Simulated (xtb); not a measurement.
# C2H7Ge (SMILES [CH2][GeH2][CH3]) at 3 levels

Wanted: a comparison of 3 runs (GFN-FF, GFN2-xTB, GFN0-xTB) of C2H7Ge. 

The results are computed with xtb 6.7.1.

1 further run of the same task is left out (set aside as unsound or not needed).

**1. The system as given**

C2H7Ge has 10 atoms, charge 0, and is taken as a doublet. SMILES: `[CH2][GeH2][CH3]`. The shape was relaxed beforehand at GFN2-xTB. This is one conformer, not always the lowest.

Bond lengths: C1–Ge2 1.903 Å, Ge2–C3 1.969 Å, C1–H4 1.077 Å, C1–H5 1.075 Å, Ge2–H6 1.503 Å, Ge2–H7 1.511 Å, C3–H8 1.087 Å, C3–H9 1.086 Å, C3–H10 1.087 Å. Some angles: C1–Ge2–C3 111.3°, C1–Ge2–H6 109.6°, C1–Ge2–H7 110.3°, C3–Ge2–H6 111.8°, C3–Ge2–H7 108.4°, Ge2–C1–H4 121.8°, Ge2–C1–H5 123.2°, Ge2–C3–H8 110.7°, Ge2–C3–H9 111.2°, Ge2–C3–H10 110.3°.

**2. Energy and gradient at GFN-FF (run 1)**

Input file geom.xyz:

```xyz
10

C     -1.175960     0.371770    -1.280870
Ge     0.104290     0.720720     0.082610
C      0.774580    -0.950030     0.879290
H     -1.115830    -0.503210    -1.905310
H     -1.996770     1.030740    -1.499630
H     -0.497140     1.630990     1.116100
H      1.279140     1.484490    -0.483840
H     -0.022440    -1.472200     1.402980
H      1.575000    -0.755190     1.586720
H      1.158220    -1.609280     0.104840
```

On the command line:

```bash
xtb --gfnff --grad --chrg 0 --uhf 1 -- geom.xyz | tee xtb.out
```

Output:

```text
* xtb version 6.7.1
[...]
         ::                     SUMMARY                     ::
         :::::::::::::::::::::::::::::::::::::::::::::::::::::
         :: total energy              -1.142908351984 Eh    ::
         :: gradient norm              0.025945531252 Eh/a0 ::
         ::.................................................::
         :: bond energy               -1.199285116523 Eh    ::
         :: angle energy               0.018717465306 Eh    ::
         :: torsion energy             0.001020314787 Eh    ::
         :: repulsion energy           0.048271978354 Eh    ::
         :: electrostat energy        -0.007895896454 Eh    ::
         :: dispersion energy         -0.003708912663 Eh    ::
         :: HB energy                  0.000000000000 Eh    ::
         :: XB energy                  0.000000000000 Eh    ::
         :: bonded atm energy         -0.000028184791 Eh    ::
         :: external energy            0.000000000000 Eh    ::
         :: add. restraining           0.000000000000 Eh    ::
         :: total charge              -0.000000000000 e     ::
[...]
molecular dipole:
                 x           y           z       tot (Debye)
 q only:        0.014      -0.000       0.017       0.055
           -------------------------------------------------
          | TOTAL ENERGY               -1.142908351984 Eh   |
          | GRADIENT NORM               0.025945531252 Eh/α |
           -------------------------------------------------
########################################################################
[WARNING] Runtime exception occurred
-1- gfnff_setup: Could not read topology file.
########################################################################
[...]
```

Standard error:

```text
normal termination of xtb
```

Run time: 0.03 s. Hardware: 1 thread of Intel Xeon Platinum 8259CL at 2.50GHz (Skylake/Cascade Lake), shared host.

**3. Energy and forces at GFN2-xTB (run 2)**

Input file mol.xyz:

```xyz
10
start
C     -1.175960     0.371770    -1.280870
Ge     0.104290     0.720720     0.082610
C      0.774580    -0.950030     0.879290
H     -1.115830    -0.503210    -1.905310
H     -1.996770     1.030740    -1.499630
H     -0.497140     1.630990     1.116100
H      1.279140     1.484490    -0.483840
H     -0.022440    -1.472200     1.402980
H      1.575000    -0.755190     1.586720
H      1.158220    -1.609280     0.104840
```

On the command line:

```bash
xtb --gfn 2 --chrg 0 -u 1 --json --grad -- mol.xyz > out.txt
```

Output, cut to the lines that bear on the results:

```text
* xtb version 6.7.1
[...]
          :  # basis functions                  25          :
[...]
          :  # electrons                        19          :
[...]
          :  Hamiltonian                  GFN2-xTB          :
[...]
          :  net charge                          0          :
          :  unpaired electrons                  1          :
[...]
   *** convergence criteria satisfied after 11 iterations ***
[...]
         ::                     SUMMARY                     ::
         :::::::::::::::::::::::::::::::::::::::::::::::::::::
         :: total energy              -9.667685562316 Eh    ::
         :: gradient norm              0.000733748489 Eh/a0 ::
         :: HOMO-LUMO gap              7.077346867142 eV    ::
         ::.................................................::
         :: SCC energy                -9.786897047491 Eh    ::
         :: -> isotropic ES            0.000638241362 Eh    ::
         :: -> anisotropic ES          0.002469924975 Eh    ::
         :: -> anisotropic XC          0.006884781185 Eh    ::
         :: -> dispersion             -0.004341589584 Eh    ::
         :: repulsion energy           0.119211485175 Eh    ::
         :: add. restraining           0.000000000000 Eh    ::
         :: total charge              -0.000000000000 e     ::
         :::::::::::::::::::::::::::::::::::::::::::::::::::::
[...]
        10        1.0000           -0.3411499              -9.2832 (HOMO)
        11                         -0.0810622              -2.2058 (LUMO)
[...]
molecular dipole:
                 x           y           z       tot (Debye)
 q only:       -0.018      -0.115      -0.038
   full:       -0.026      -0.371      -0.043       0.952
molecular quadrupole (traceless):
[...]
          | TOTAL ENERGY               -9.667685562316 Eh   |
          | GRADIENT NORM               0.000733748489 Eh/α |
          | HOMO-LUMO GAP               7.077346867142 eV   |
           -------------------------------------------------
[...]
```

Standard error:

```text
normal termination of xtb
```

It took 0.051 s on 1 thread of Intel Xeon Platinum 8259CL at 2.50GHz (Skylake/Cascade Lake), shared host.

**4. Energy and gradient at GFN0-xTB (run 3)**

Input file input.inp:

```
$chrg 0
$spin 1
$end
```

Input file mol.xyz:

```xyz
10
start
C     -1.17596     0.37177    -1.28087
Ge     0.10429     0.72072     0.08261
C      0.77458    -0.95003     0.87929
H     -1.11583    -0.50321    -1.90531
H     -1.99677     1.03074    -1.49963
H     -0.49714     1.63099     1.11610
H      1.27914     1.48449    -0.48384
H     -0.02244    -1.47220     1.40298
H      1.57500    -0.75519     1.58672
H      1.15822    -1.60928     0.10484
```

On the command line:

```bash
xtb --gfn 0 --input input.inp --grad --parallel 1 -- mol.xyz | tee xtb.out
```

Output, cut to the lines that bear on the results:

```text
* xtb version 6.7.1
[...]
          :  # basis functions                  32          :
[...]
          :  # electrons                        19          :
[...]
 Zeroth order Hamiltonian       ...        0 min,  0.000 sec ( 11.266%)
[...]
         ::                     SUMMARY                     ::
         :::::::::::::::::::::::::::::::::::::::::::::::::::::
         :: total energy             -10.140578743704 Eh    ::
         :: gradient norm              0.014860205529 Eh/a0 ::
         :: HOMO-LUMO gap              6.047911799245 eV    ::
         ::.................................................::
         :: H0 energy                -10.164299956685 Eh    ::
         :: repulsion energy           0.139176192663 Eh    ::
         :: electrostat energy        -0.113549383297 Eh    ::
         :: -> Gsolv                   0.000000000000 Eh    ::
         ::    -> Gsasa                0.000000000000 Eh    ::
         ::    -> Gshift               0.000000000000 Eh    ::
         :: dispersion energy         -0.001905596385 Eh    ::
         :: short-range corr.          0.000000000000 Eh    ::
         :: add. restraining           0.000000000000 Eh    ::
         :: total charge               0.000000000000 e     ::
         :::::::::::::::::::::::::::::::::::::::::::::::::::::
[...]
        10        1.0000           -0.3828729             -10.4185 (HOMO)
        11                         -0.1606162              -4.3706 (LUMO)
[...]
          | TOTAL ENERGY              -10.140578743704 Eh   |
          | GRADIENT NORM               0.014860205529 Eh/α |
          | HOMO-LUMO GAP               6.047911799245 eV   |
           -------------------------------------------------
[...]
```

Standard error:

```text
normal termination of xtb
```

Run time: 0.043 s. Hardware: 1 thread of Intel Xeon Platinum 8259CL at 2.50GHz (Skylake/Cascade Lake), shared host.

**5. All runs side by side**

| run | level | energy (Eh) | dipole moment (D) | dispersion energy (kJ/mol) | largest force (eV/Å) | wall time |
| --- | --- | --- | --- | --- | --- | --- |
| 1 | GFN-FF | -1.142908 | 0.06 | -9.74 | 0.921 | 0.03 s |
| 2 | GFN2-xTB | -9.667686 | 0.95 | -11.40 | 0.021 | 0.051 s |
| 3 | GFN0-xTB | -10.140579 | 1.25 | -5.00 | 0.401 | 0.043 s |

**6. What came out**

```
                             quantity         value
                  run 3: total energy  -10.14058 Eh
                 run 3: dipole moment        1.25 D
   run 3: HOMO energy (partly filled)     -10.42 eV
                   run 3: LUMO energy      -4.37 eV
             run 3: dispersion energy  -5.00 kJ/mol
      run 3: largest force on an atom    0.401 eV/Å
run 3: mean polarisability (D4 model)    61.6 bohr³
```

In words: The dipole moment (its size) runs from 0.06 D (GFN-FF) to 1.25 D (GFN0-xTB). Force-field and semi-empirical energies have zeros of their own, so their totals don't compare. All runs together took 0.12 s, the longest 0.051 s.
